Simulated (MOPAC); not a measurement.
**CH5ClNPSi (SMILES [H]/N=C/[SiH](P)Cl), step by step**

We compute a structure relaxation (singlet CH5ClNPSi, PM3), then the harmonic vibrations (singlet CH5ClNPSi, PM3), then energy and one-electron properties (singlet CH5ClNPSi, PM3), then the vertical excitations (singlet CH5ClNPSi, INDO/S(8 orbitals)), then a single-point energy (triplet CH5ClNPSi, PM3), then a geometry optimisation (triplet CH5ClNPSi, PM3) of CH5ClNPSi. 

The calculation is run with MOPAC 23.2.5.

5 further runs of the same task are left out: 1 that didn't finish, 4 set aside as unsound or not needed.

## Step 1: The structure to begin with

The species is CH5ClNPSi (10 atoms), meant as a singlet with charge 0. SMILES: `[H]/N=C/[SiH](P)Cl`. All atoms were displaced at random from a relaxed shape. The run starts from this shape.

Bond lengths: N1–C2 1.362 Å, C2–Si3 1.814 Å, Si3–P4 2.180 Å, Si3–Cl5 1.927 Å, N1–H6 1.049 Å, C2–H7 1.070 Å, Si3–H8 1.485 Å, P4–H9 1.307 Å, P4–H10 1.318 Å. Some angles: N1–C2–Si3 124.2°, C2–Si3–P4 110.0°, C2–Si3–Cl5 108.0°, P4–Si3–Cl5 111.5°, N1–C2–H7 110.0°, Si3–C2–H7 124.3°, C2–N1–H6 122.0°, C2–Si3–H8 107.5°, P4–Si3–H8 113.0°, Cl5–Si3–H8 106.7°.

## Step 2: A structure relaxation at PM3 (run 1)

mol.mop reads:

```
PM3 CYCLES=300 GNORM=0.01 GRADIENTS EF AUX(PRECISION=9) THREADS=1


N     -1.803890 +1     0.868932 +1     0.625230 +1
C     -0.468438 +1     0.810134 +1     0.887801 +1
Si     0.777798 +1     0.231251 +1    -0.296499 +1
P      0.562118 +1    -1.914463 +1    -0.614954 +1
Cl     2.516727 +1     0.670320 +1     0.407927 +1
H     -2.494679 +1     1.223071 +1     1.330606 +1
H     -0.297960 +1     0.914558 +1     1.939027 +1
H      0.610791 +1     1.021658 +1    -1.542843 +1
H     -0.539948 +1    -1.844458 +1    -1.314004 +1
H      1.358494 +1    -2.051899 +1    -1.655863 +1
```

The run is started by

```console
$ mopac mol.mop
```

mol.out:

```text
MOPAC v23.2.5
PM3 CALCULATION RESULTS
[...]
 *  GNORM      - EXIT WHEN GRADIENT NORM DROPS BELOW 0.010
[...]
           Empirical Formula: C H5 N Si P Cl  =    10 atoms
      MOLECULAR POINT GROUP   :   C1
[...]
 CYCLE:     1 TIME:   0.004 TIME LEFT:  2.00D  GRAD.:   199.380 HEAT: -2.446342
[...]
 CYCLE:   196 TIME:   0.004 TIME LEFT:  2.00D  GRAD.:     0.007 HEAT: -21.54740
[...]
     SCF FIELD WAS ACHIEVED
[...]
          FINAL HEAT OF FORMATION =        -21.54740 KCAL/MOL =     -90.15431 KJ/MOL
          COSMO AREA              =        146.21 SQUARE ANGSTROMS
          COSMO VOLUME            =        140.45 CUBIC ANGSTROMS
          GRADIENT NORM           =          0.00747          =       0.00236 PER ATOM
          IONIZATION POTENTIAL    =          8.607927 EV
          HOMO LUMO ENERGIES (EV) =         -8.608 -1.434
          NO. OF FILLED LEVELS    =         15
          MOLECULAR WEIGHT        =        125.5695         POINT GROUP:  C1
[...]
                             CARTESIAN COORDINATES
   1    N       -1.784983803     0.830411422     0.532924748
   2    C       -0.538651777     0.917546160     0.793256885
   3   Si        0.760308363     0.238206762    -0.335639918
   4    P        0.687276053    -1.939376938    -1.000192295
   5   Cl        2.537914603     0.656508590     0.736713512
   6    H       -2.422247571     1.239067140     1.169402514
   7    H       -0.151996975     1.420597647     1.693375651
   8    H        0.815366184     1.068049175    -1.578627861
   9    H        0.352695599    -2.574371447     0.123149870
  10    H       -0.512372669    -1.934301227    -1.587684975
           Empirical Formula: C H5 N Si P Cl  =    10 atoms
[...]
              NET ATOMIC CHARGES AND DIPOLE CONTRIBUTIONS
  ATOM NO.   TYPE          CHARGE      No. of ELECS.   s-Pop       p-Pop
    1          N          -0.052908        5.0529     1.57730     3.47561
    2          C          -0.297248        4.2972     1.27371     3.02353
    3         Si           0.582551        3.4174     1.04675     2.37070
    4          P           0.251699        4.7483     1.69455     3.05375
    5         Cl          -0.291675        7.2917     1.97313     5.31854
    6          H           0.050077        0.9499     0.94992
    7          H           0.079649        0.9204     0.92035
    8          H          -0.113677        1.1137     1.11368
    9          H          -0.108581        1.1086     1.10858
   10          H          -0.099887        1.0999     1.09989
 DIPOLE           X         Y         Z       TOTAL
 POINT-CHG.    -0.399    -1.590    -1.960     2.555
 HYBRID        -2.155     1.785     2.666     3.865
 SUM           -2.554     0.195     0.706     2.657
[...]
 * JOB ENDED NORMALLY *
[...]
```

It took 0.74 s on 1 thread of Arm Neoverse N1, shared host.

The path in brief:

```tsv
step	energy from the first frame kept (eV)	largest force (eV/Å)
0	0.0000	6.5523
8	-0.7611	0.2108
16	-0.7842	0.0995
24	-0.7874	0.0207
32	-0.7878	0.0048
40	-0.7878	0.0031
48	-0.7878	0.0107
56	-0.7877	0.0281
64	-0.7879	0.0032
72	-0.7879	0.0022
80	-0.7879	0.0026
88	-0.7879	0.0033
96	-0.7880	0.0028
104	-0.7880	0.0294
112	-0.7884	0.0593
120	-0.7961	0.1132
128	-0.8111	0.0471
136	-0.8196	0.0801
144	-0.8248	0.1293
152	-0.8281	0.0149
160	-0.8282	0.0177
168	-0.8279	0.0431
176	-0.8282	0.0127
184	-0.8283	0.0157
192	-0.8283	0.0013
195	-0.8283	0.0002
```

After the run. Bond lengths: N1–C2 1.276 Å, C2–Si3 1.850 Å, Si3–P4 2.278 Å, Si3–Cl5 2.118 Å, N1–H6 0.989 Å, C2–H7 1.101 Å, Si3–H8 1.496 Å, P4–H9 1.333 Å, P4–H10 1.336 Å. Some angles: N1–C2–Si3 122.4°, C2–Si3–P4 120.4°, C2–Si3–Cl5 102.0°, P4–Si3–Cl5 111.3°, N1–C2–H7 122.7°, Si3–C2–H7 114.8°, C2–N1–H6 118.0°, C2–Si3–H8 109.2°, P4–Si3–H8 106.8°, Cl5–Si3–H8 106.3°.

## Step 3: The harmonic vibrations at PM3 (run 2)

calc.mop reads:

```
PM3 THERMO(300,900,200) LET FORCE AUX(PRECISION=6) T=10M THREADS=1
CH5ClNPSi
N=C[SiH](P)Cl
N -1.784984 1 0.830411 1 0.532925 1
C -0.538652 1 0.917546 1 0.793257 1
Si 0.760308 1 0.238207 1 -0.335640 1
P 0.687276 1 -1.939377 1 -1.000192 1
Cl 2.537915 1 0.656509 1 0.736714 1
H -2.422248 1 1.239067 1 1.169403 1
H -0.151997 1 1.420598 1 1.693376 1
H 0.815366 1 1.068049 1 -1.578628 1
H 0.352696 1 -2.574371 1 0.123150 1
H -0.512373 1 -1.934301 1 -1.587685 1
```

The run is started by

```console
$ mopac calc.mop
```

calc.out:

```text
MOPAC v23.2.5
PM3 CALCULATION RESULTS
[...]
           Empirical Formula: C H5 N Si P Cl  =    10 atoms
      MOLECULAR POINT GROUP   :   C1
[...]
 DIPOLE           X         Y         Z       TOTAL
 POINT-CHG.    -0.898     2.347    -0.464     2.555
 HYBRID        -1.439    -3.582     0.194     3.865
 SUM           -2.336    -1.235    -0.270     2.657
          GRADIENT NORM =   0.05094
[...]
          ZERO POINT ENERGY      32.947 KCAL/MOL
[...]
 FREQUENCY            54.88         N  1 -- C  2         +46.0% (760.0%)      0.0%
[...]
 FREQUENCY            86.47         P  4 -- H  9         +48.6% (498.4%)      1.7%
[...]
 FREQUENCY          1842.63         N  1 -- C  2         +48.3% (100.8%)     99.9%
[...]
 FREQUENCY          1891.59         Si 3 -- H  8         +99.0% ( 99.9%)    100.0%
[...]
 FREQUENCY          2970.20         C  2 -- H  7         +97.0% ( 99.9%)    100.0%
[...]
 FREQUENCY          3447.76         N  1 -- H  6         +98.4% (100.0%)    100.0%
[...]
   TEMP. (K)   PARTITION FUNCTION   H.O.F.    ENTHALPY  HEAT CAPACITY ENTROPY
                                   KCAL/MOL   CAL/MOLE    CAL/K/MOL  CAL/K/MOL
 298.00  VIB.     0.2727D+03                  3531.5057    21.5630    22.9958
         ROT.     0.4043D+06                   888.2803     2.9808    28.6355
         INT.     0.1103D+09                  4419.7860    24.5438    51.6314
         TRA.     0.1360D+28                  1480.4672     4.9680    40.3945
         TOT.                      -21.547    5900.2531    29.5118    92.0258
 300.00  VIB.     0.2839D+03                  3574.7341    21.6654    23.1404
         ROT.     0.4084D+06                   894.2419     2.9808    28.6555
[...]
           FORCE CONSTANT IN CARTESIAN COORDINATES (Millidynes/A)
    ATOM   CHEMICAL       X               Y               Z
   NUMBER   SYMBOL  FORCE CONSTANT  FORCE CONSTANT  FORCE CONSTANT
      1       N       14.922734        6.622964        0.893924
      2       C       15.019218        5.887803        1.786514
      3      Si        2.343752        3.106107        2.862953
      4       P        1.932017        1.484964        1.909869
      5      Cl        1.256533        0.309781        0.147358
      6       H        2.075192        5.192534        0.368297
      7       H        1.825831        3.710055        0.317993
      8       H        0.284187        0.628294        1.648523
      9       H        0.258179        0.543597        1.108675
     10       H        1.369700        0.242126        0.289919
[...]
 * JOB ENDED NORMALLY *
[...]
```

Run time: 0.22 s. Hardware: 1 thread of Arm Neoverse N1, shared host.

## Step 4: The charge distribution at PM3 (run 3)

run.mop reads:

```
pm3 vectors pi localize 1scf aux(precision=9) threads=1
properties of CH5ClNPSi

N     -1.784984 1     0.830411 1     0.532925 1
C     -0.538652 1     0.917546 1     0.793257 1
Si     0.760308 1     0.238207 1    -0.335640 1
P      0.687276 1    -1.939377 1    -1.000192 1
Cl     2.537915 1     0.656509 1     0.736714 1
H     -2.422248 1     1.239067 1     1.169403 1
H     -0.151997 1     1.420598 1     1.693376 1
H      0.815366 1     1.068049 1    -1.578628 1
H      0.352696 1    -2.574371 1     0.123150 1
H     -0.512373 1    -1.934301 1    -1.587685 1
```

The run is started by

```console
$ mopac run.mop
```

run.out:

```text
MOPAC v23.2.5
PM3 CALCULATION RESULTS
[...]
           Empirical Formula: C H5 N Si P Cl  =    10 atoms
      MOLECULAR POINT GROUP   :   C1
[...]
     SCF FIELD WAS ACHIEVED
[...]
          FINAL HEAT OF FORMATION =        -21.54740 KCAL/MOL =     -90.15432 KJ/MOL
          COSMO AREA              =        146.21 SQUARE ANGSTROMS
          COSMO VOLUME            =        140.45 CUBIC ANGSTROMS
          IONIZATION POTENTIAL    =          8.607931 EV
          HOMO LUMO ENERGIES (EV) =         -8.608 -1.434
          NO. OF FILLED LEVELS    =         15
          MOLECULAR WEIGHT        =        125.5695         POINT GROUP:  C1
[...]
                             CARTESIAN COORDINATES
   1    N       -1.784984000     0.830411000     0.532925000
   2    C       -0.538652000     0.917546000     0.793257000
   3   Si        0.760308000     0.238207000    -0.335640000
   4    P        0.687276000    -1.939377000    -1.000192000
   5   Cl        2.537915000     0.656509000     0.736714000
   6    H       -2.422248000     1.239067000     1.169403000
   7    H       -0.151997000     1.420598000     1.693376000
   8    H        0.815366000     1.068049000    -1.578628000
   9    H        0.352696000    -2.574371000     0.123150000
  10    H       -0.512373000    -1.934301000    -1.587685000
           Empirical Formula: C H5 N Si P Cl  =    10 atoms
[...]
              NET ATOMIC CHARGES AND DIPOLE CONTRIBUTIONS
  ATOM NO.   TYPE          CHARGE      No. of ELECS.   s-Pop       p-Pop
    1          N          -0.052905        5.0529     1.57730     3.47561
    2          C          -0.297255        4.2973     1.27371     3.02354
    3         Si           0.582545        3.4175     1.04675     2.37071
    4          P           0.251693        4.7483     1.69455     3.05376
    5         Cl          -0.291674        7.2917     1.97313     5.31854
    6          H           0.050078        0.9499     0.94992
    7          H           0.079652        0.9203     0.92035
    8          H          -0.113672        1.1137     1.11367
    9          H          -0.108578        1.1086     1.10858
   10          H          -0.099884        1.0999     1.09988
 DIPOLE           X         Y         Z       TOTAL
 POINT-CHG.    -0.399    -1.590    -1.960     2.555
 HYBRID        -2.155     1.785     2.666     3.865
 SUM           -2.554     0.195     0.706     2.657
[...]
 * JOB ENDED NORMALLY *
[...]
```

It took 0.04 s on 1 thread of Arm Neoverse N1, shared host.

Atomic charges (e):

```tsv
atom	program's own
N1	-0.053
C2	-0.297
Si3	+0.583
P4	+0.252
Cl5	-0.292
H6	+0.050
H7	+0.080
H8	-0.114
H9	-0.109
H10	-0.100
```

[end of part 1 of 2]
